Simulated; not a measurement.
# YTl2: a short molecular-dynamics run

A trajectory of YTl2, an element-swapped structure with 6 atoms that was not relaxed first: 30 steps of 0.5 fs at constant energy, with velocities drawn for 600 K.

Method: DFT PBEsol, plane waves, PAW, scalar-relativistic, no spin polarisation.

## (1) The structure to begin with

The cell holds 6 atoms (Tl4Y2): a = 4.905 Å, b = 4.905 Å, c = 7.759 Å, α = 90.00°, β = 90.00°, γ = 120.00°.

Structure file:

```xyz
6
Lattice="4.9052 0.0000 0.0000 -2.4526 4.2480 0.0000 0.0000 0.0000 7.7587" Properties=species:S:1:pos:R:3 pbc="T T T"
Tl   -0.0002    2.8321    3.5379
Tl    2.4523    1.4159    7.4173
Tl   -0.0002    2.8321    0.3414
Tl    2.4526    1.4163    4.2207
Y     0.0000    0.0000    1.9397
Y     0.0000    0.0000    5.8190
```

## (2) The run

input.yaml reads:

```yaml
crystal:
  lattice:
    - [4.90517779, 4.5e-07, 0.0]
    - [-2.452588, 4.24800909, 0.0]
    - [0.0, 0.0, 7.758655]
  atoms:
    - { symbol: Tl, position: [0.3333, 0.6667, 0.456] }
    - { symbol: Tl, position: [0.6666, 0.3333, 0.956] }
    - { symbol: Tl, position: [0.3333, 0.6667, 0.044] }
    - { symbol: Tl, position: [0.6667, 0.3334, 0.544] }
    - { symbol: "Y", position: [0.0, 0.0, 0.25] }
    - { symbol: "Y", position: [0.0, 0.0, 0.75] }
kpoints:
  mp_grid: { grid: [4, 4, 2] }
magnetization:
  spin_polarized: false
scf:
  occupations: { method: fermi_dirac, width: 0.05 }
hamiltonian:
  pseudopotentials: { kind: paw }
  xc: pbesol
basis:
  ecutwfc: 420
md:
  timestep: 0.5
  n_steps: 30
  ensemble: nve
  temperature: 600.0
  initial_velocities: maxwell_boltzmann
  seed: 836857
```

Run with:

```bash
$ dft run input.yaml --threads 2 --pin off --max-ram 2560MiB --backend cpu --events-out ev --progress --plain --runs-dir out
```

The program printed, cut to the lines that bear on the results:

```text
Warning: md: disabling space-group detection — thermal motion breaks the input geometry's symmetry, so no spatial operation reduces the k-mesh or symmetrises the density; time reversal is kept, so that k and −k are solved as one point where they differ and the mesh holds both, and exact [...]
Warning: RAYON_NUM_THREADS=2 ignored (pool sized by the plan → 2); use --threads N
[...]
Pseudopotentials: kind: paw
Pseudopotential: Tl, paw, valence charge 13, recommended cutoff 420 eV (normal), Tl.paw
Pseudopotential: Y, paw, valence charge 11, recommended cutoff 420 eV (normal), Y.paw
Functional definition: PBEsol
[...]
Crystal: 6 atoms, lattice volume = 161.669 Å³
Basis set: ecut = 420 eV, 3175 PW (Γ), exchange–correlation on 72×72×108 points (8 copies of the dense FFT grid, shifted against one another)
Bands: 45, of which v1, the nominal top of the filled ones, is band 37 counted from 1 (36 counted from 0)
Symmetry: 1 space group operations
k-points: 20 of 32 (time reversal used)
[...]
SCF iter   1: F=—  HF=-52774.111687 eV  |F-HF|=—  |Δ(HF+E_count)|=         —  Δρ=2.64e-3  dr2=1.15e-2  ethr=1.77e-3  ⟨swp⟩=7.0  Hψ=3412  notcnv=0
[...]
md step     0: t =     0.00 fs  T =   600.0 K  F+E_penalty+E_count = -52774.11096757 eV  E_kin = 0.387780 eV  conserved = -52773.72318757 eV  (7 SCF iters)
[...]
md step     2: t =     1.00 fs  T =   599.9 K  F+E_penalty+E_count = -52774.11090690 eV  E_kin = 0.387719 eV  conserved = -52773.72318748 eV  (5 SCF iters)
[...]
md step     4: t =     2.00 fs  T =   599.4 K  F+E_penalty+E_count = -52774.11057352 eV  E_kin = 0.387386 eV  conserved = -52773.72318738 eV  (5 SCF iters)
[...]
md step     6: t =     3.00 fs  T =   598.5 K  F+E_penalty+E_count = -52774.10996898 eV  E_kin = 0.386782 eV  conserved = -52773.72318732 eV  (2 SCF iters)
[...]
md step     8: t =     4.00 fs  T =   597.1 K  F+E_penalty+E_count = -52774.10909534 eV  E_kin = 0.385908 eV  conserved = -52773.72318728 eV  (2 SCF iters)
[...]
md step     9: t =     4.50 fs  T =   596.3 K  F+E_penalty+E_count = -52774.10855837 eV  E_kin = 0.385371 eV  conserved = -52773.72318727 eV  (2 SCF iters)
[...]
md step    10: t =     5.00 fs  T =   595.3 K  F+E_penalty+E_count = -52774.10795509 eV  E_kin = 0.384768 eV  conserved = -52773.72318723 eV  (5 SCF iters)
SCF iter   1: F=—  HF=-52774.107286 eV  |F-HF|=—  |Δ(HF+E_count)|=         —  Δρ=1.76e-6  dr2=8.20e-9  ethr=8.11e-11  ⟨swp⟩=1.9  Hψ=1292  notcnv=0  defer=12
[...]
```

## (3) The output, continued

Output, continued, cut to the lines that bear on the results:

```text
SCF iter   2: F=-52774.107286 eV  HF=-52774.107286 eV  |F-HF|=1.49e-9  |Δ(HF+E_count)|=  8.37e-10  Δρ=1.08e-6  dr2=3.67e-9  ethr=8.11e-12  ⟨swp⟩=2.1  Hψ=2788  notcnv=0
[...]
md step    11: t =     5.50 fs  T =   594.3 K  F+E_penalty+E_count = -52774.10728589 eV  E_kin = 0.384099 eV  conserved = -52773.72318717 eV  (2 SCF iters)
[...]
md step    16: t =     8.00 fs  T =   587.6 K  F+E_penalty+E_count = -52774.10296652 eV  E_kin = 0.379780 eV  conserved = -52773.72318693 eV  (2 SCF iters)
[...]
md step    21: t =    10.50 fs  T =   578.5 K  F+E_penalty+E_count = -52774.09707280 eV  E_kin = 0.373886 eV  conserved = -52773.72318669 eV  (2 SCF iters)
[...]
md step    26: t =    13.00 fs  T =   567.1 K  F+E_penalty+E_count = -52774.08968349 eV  E_kin = 0.366497 eV  conserved = -52773.72318650 eV  (2 SCF iters)
[...]
md step    29: t =    14.50 fs  T =   559.2 K  F+E_penalty+E_count = -52774.08457072 eV  E_kin = 0.361384 eV  conserved = -52773.72318625 eV  (2 SCF iters)
[...]
md step    30: t =    15.00 fs  T =   556.4 K  F+E_penalty+E_count = -52774.08275823 eV  E_kin = 0.359572 eV  conserved = -52773.72318615 eV  (5 SCF iters)
SCF converged after 5 iterations
Free energy (F): -52774.082758 eV
[...]
E sigma→0 (E₀):  -52774.056811 eV
Entropy (-TS):   -0.051895 eV (-8.649 meV/atom)
Fermi energy:    11.793263 eV
[...]
--- Forces (eV/Å), atoms counted from 1 ---
  atom   1  Tl     0.06961310    -0.20049769     0.19346434
  atom   2  Tl     0.02964581    -0.28548841     0.17288428
  atom   3  Tl    -0.11110434     0.10569013    -0.18169410
  atom   4  Tl    -0.22750073     0.08350681    -0.15159460
  atom   5  Y      0.09830798     0.10485603     0.15978672
  atom   6  Y      0.14101731     0.19190876    -0.19284384
[...]
--- MD trajectory: 30 steps, t = 0.0 → 15.0 fs ---
  final state: T = 556.4 K   F+E_penalty+E_count = -52774.08275823 eV   E_kin = 0.359572 eV
  conserved energy: peak-to-peak 1.425e-6 eV (2.375e-7 eV/atom) over 15.0 fs
```

It took 82 s on 2 threads of Intel Xeon Platinum 8259CL at 2.50GHz (Skylake/Cascade Lake), shared host; peak memory 0.57 GiB.

## (4) Frames and traces

The trajectory, every 2 steps (energies from step 0); msd is the mean square displacement from the start, the centre of mass held:

```
time (fs)  T (K)  potential energy change (meV/atom)  total energy change (meV/atom)  msd Y (Å²)  msd Tl (Å²)
      0.0    600                                 0.0                            0.00       0.000        0.000
      1.0    600                                 0.0                            0.00       0.000        0.000
      2.0    599                                 0.1                            0.00       0.000        0.000
      3.0    598                                 0.2                            0.00       0.000        0.000
      4.0    597                                 0.3                            0.00       0.000        0.000
      5.0    595                                 0.5                            0.00       0.001        0.000
      6.0    593                                 0.7                            0.00       0.001        0.000
      7.0    591                                 1.0                            0.00       0.001        0.000
      8.0    588                                 1.3                            0.00       0.001        0.000
      9.0    584                                 1.7                            0.00       0.002        0.000
     10.0    581                                 2.1                            0.00       0.002        0.000
     11.0    576                                 2.5                            0.00       0.003        0.001
     12.0    572                                 3.0                            0.00       0.003        0.001
     13.0    567                                 3.5                            0.00       0.004        0.001
     14.0    562                                 4.1                            0.00       0.004        0.001
     15.0    556                                 4.7                            0.00       0.005        0.001
```

time (fs), T (K) and a bar:
```
      0.0        600 ##############################
      0.5        600 ##############################
      1.5        600 ##############################
      2.0        599 ##############################
      2.5        599 #############################
      3.5        598 #############################
      4.0        597 ############################
      4.5        596 ###########################
      5.0        595 ###########################
      6.0        593 #########################
      6.5        592 ########################
      7.0        591 ########################
      8.0        588 #####################
      8.5        586 ####################
      9.0        584 ###################
     10.0        581 #################
     10.5        579 ###############
     11.0        576 ##############
     11.5        574 ############
     12.5        570 #########
     13.0        567 #######
     13.5        565 ######
     14.5        559 ##
     15.0        556
```

## (5) Frames from the trajectory

Extended XYZ, with forces in eV/Å:

```xyz
6
Lattice="4.905 0.000 0.000 -2.453 4.248 0.000 0.000 0.000 7.759" Properties=species:S:1:pos:R:3:forces:R:3 pbc="T T T" time_fs=2.0 T=599 dE=0.0004
Tl    0.000    2.835    3.535    0.013   -0.028    0.185
Tl    2.451    1.420    7.420    0.003   -0.036    0.180
Tl    0.000    2.831    0.340   -0.014    0.014   -0.183
Tl    2.458    1.415    4.221   -0.035    0.008   -0.178
Y    -0.004   -0.003    1.936    0.013    0.015    0.022
Y    -0.006   -0.008    5.826    0.021    0.026   -0.026
6
Lattice="4.905 0.000 0.000 -2.453 4.248 0.000 0.000 0.000 7.759" Properties=species:S:1:pos:R:3:forces:R:3 pbc="T T T" time_fs=4.0 T=597 dE=0.0019
Tl    0.001    2.838    3.533    0.023   -0.055    0.187
Tl    2.449    1.424    7.422    0.006   -0.073    0.179
Tl    0.000    2.830    0.338   -0.028    0.029   -0.183
Tl    2.463    1.414    4.222   -0.069    0.018   -0.174
Y    -0.007   -0.007    1.931    0.026    0.030    0.044
Y    -0.012   -0.015    5.832    0.042    0.052   -0.052
6
Lattice="4.905 0.000 0.000 -2.453 4.248 0.000 0.000 0.000 7.759" Properties=species:S:1:pos:R:3:forces:R:3 pbc="T T T" time_fs=5.5 T=594 dE=0.0037
Tl    0.001    2.840    3.531    0.031   -0.076    0.188
Tl    2.448    1.427    7.424    0.008   -0.102    0.178
Tl    0.000    2.830    0.337   -0.039    0.040   -0.183
Tl    2.466    1.413    4.222   -0.093    0.026   -0.171
Y    -0.010   -0.009    1.928    0.036    0.040    0.060
Y    -0.016   -0.021    5.837    0.057    0.071   -0.071
6
Lattice="4.905 0.000 0.000 -2.453 4.248 0.000 0.000 0.000 7.759" Properties=species:S:1:pos:R:3:forces:R:3 pbc="T T T" time_fs=7.5 T=589 dE=0.0070
Tl    0.001    2.843    3.529    0.040   -0.103    0.190
Tl    2.447    1.431    7.426    0.011   -0.140    0.176
Tl    0.000    2.829    0.335   -0.053    0.054   -0.183
Tl    2.472    1.412    4.223   -0.124    0.038   -0.167
Y    -0.013   -0.013    1.924    0.049    0.055    0.082
Y    -0.022   -0.028    5.844    0.076    0.096   -0.097
6
Lattice="4.905 0.000 0.000 -2.453 4.248 0.000 0.000 0.000 7.759" Properties=species:S:1:pos:R:3:forces:R:3 pbc="T T T" time_fs=9.5 T=582 dE=0.0114
Tl    0.002    2.846    3.527    0.049   -0.130    0.191
Tl    2.445    1.435    7.429    0.016   -0.178    0.175
Tl    0.000    2.828    0.333   -0.068    0.069   -0.183
Tl    2.477    1.411    4.224   -0.153    0.049   -0.163
Y    -0.017   -0.016    1.920    0.062    0.069    0.103
Y    -0.028   -0.035    5.850    0.095    0.122   -0.123
6
Lattice="4.905 0.000 0.000 -2.453 4.248 0.000 0.000 0.000 7.759" Properties=species:S:1:pos:R:3:forces:R:3 pbc="T T T" time_fs=11.0 T=576 dE=0.0153
Tl    0.002    2.848    3.525    0.055   -0.150    0.192
Tl    2.444    1.438    7.431    0.019   -0.207    0.174
Tl    0.001    2.827    0.332   -0.080    0.079   -0.183
Tl    2.480    1.410    4.224   -0.175    0.058   -0.160
Y    -0.020   -0.019    1.917    0.072    0.079    0.119
Y    -0.032   -0.041    5.855    0.108    0.141   -0.142
6
Lattice="4.905 0.000 0.000 -2.453 4.248 0.000 0.000 0.000 7.759" Properties=species:S:1:pos:R:3:forces:R:3 pbc="T T T" time_fs=13.0 T=567 dE=0.0213
Tl    0.003    2.851    3.523    0.063   -0.175    0.193
Tl    2.443    1.441    7.433    0.024   -0.246    0.173
Tl    0.001    2.826    0.330   -0.095    0.092   -0.182
Tl    2.485    1.408    4.224   -0.202    0.071   -0.156
Y    -0.023   -0.022    1.913    0.085    0.092    0.140
Y    -0.038   -0.048    5.861    0.125    0.167   -0.168
6
Lattice="4.905 0.000 0.000 -2.453 4.248 0.000 0.000 0.000 7.759" Properties=species:S:1:pos:R:3:forces:R:3 pbc="T T T" time_fs=15.0 T=556 dE=0.0282
Tl    0.003    2.854    3.520    0.070   -0.200    0.193
Tl    2.441    1.445    7.436    0.030   -0.285    0.173
Tl    0.001    2.825    0.328   -0.111    0.106   -0.182
Tl    2.490    1.407    4.225   -0.228    0.084   -0.152
Y    -0.027   -0.025    1.910    0.098    0.105    0.160
Y    -0.044   -0.056    5.868    0.141    0.192   -0.193
```

## (6) What came out

```
                             quantity                          value
                               length             30 steps of 0.5 fs
     temperature, first and last step                  600 and 556 K
             temperature, second half  mean 574 K, from 556 to 589 K
        potential energy, second half     +3 meV/atom from the start
   largest change of the total energy                  0.00 meV/atom
mean square displacement, second half           Y 0.003, Tl 0.001 Å²
```

In words: The temperature starts at 600 K and averages 574 K in the second half, where it still falls, from 589 to 556 K. The total energy strays from its start by at most 0.00 meV/atom, under 0.1 % of the mean kinetic energy, which is good for a step of 0.5 fs. No atom gets farther than 0.09 Å from its start, with the drift of the whole removed, against a typical spacing of 2.9 Å. 15 fs on 6 atoms is far too short and small for converged averages.
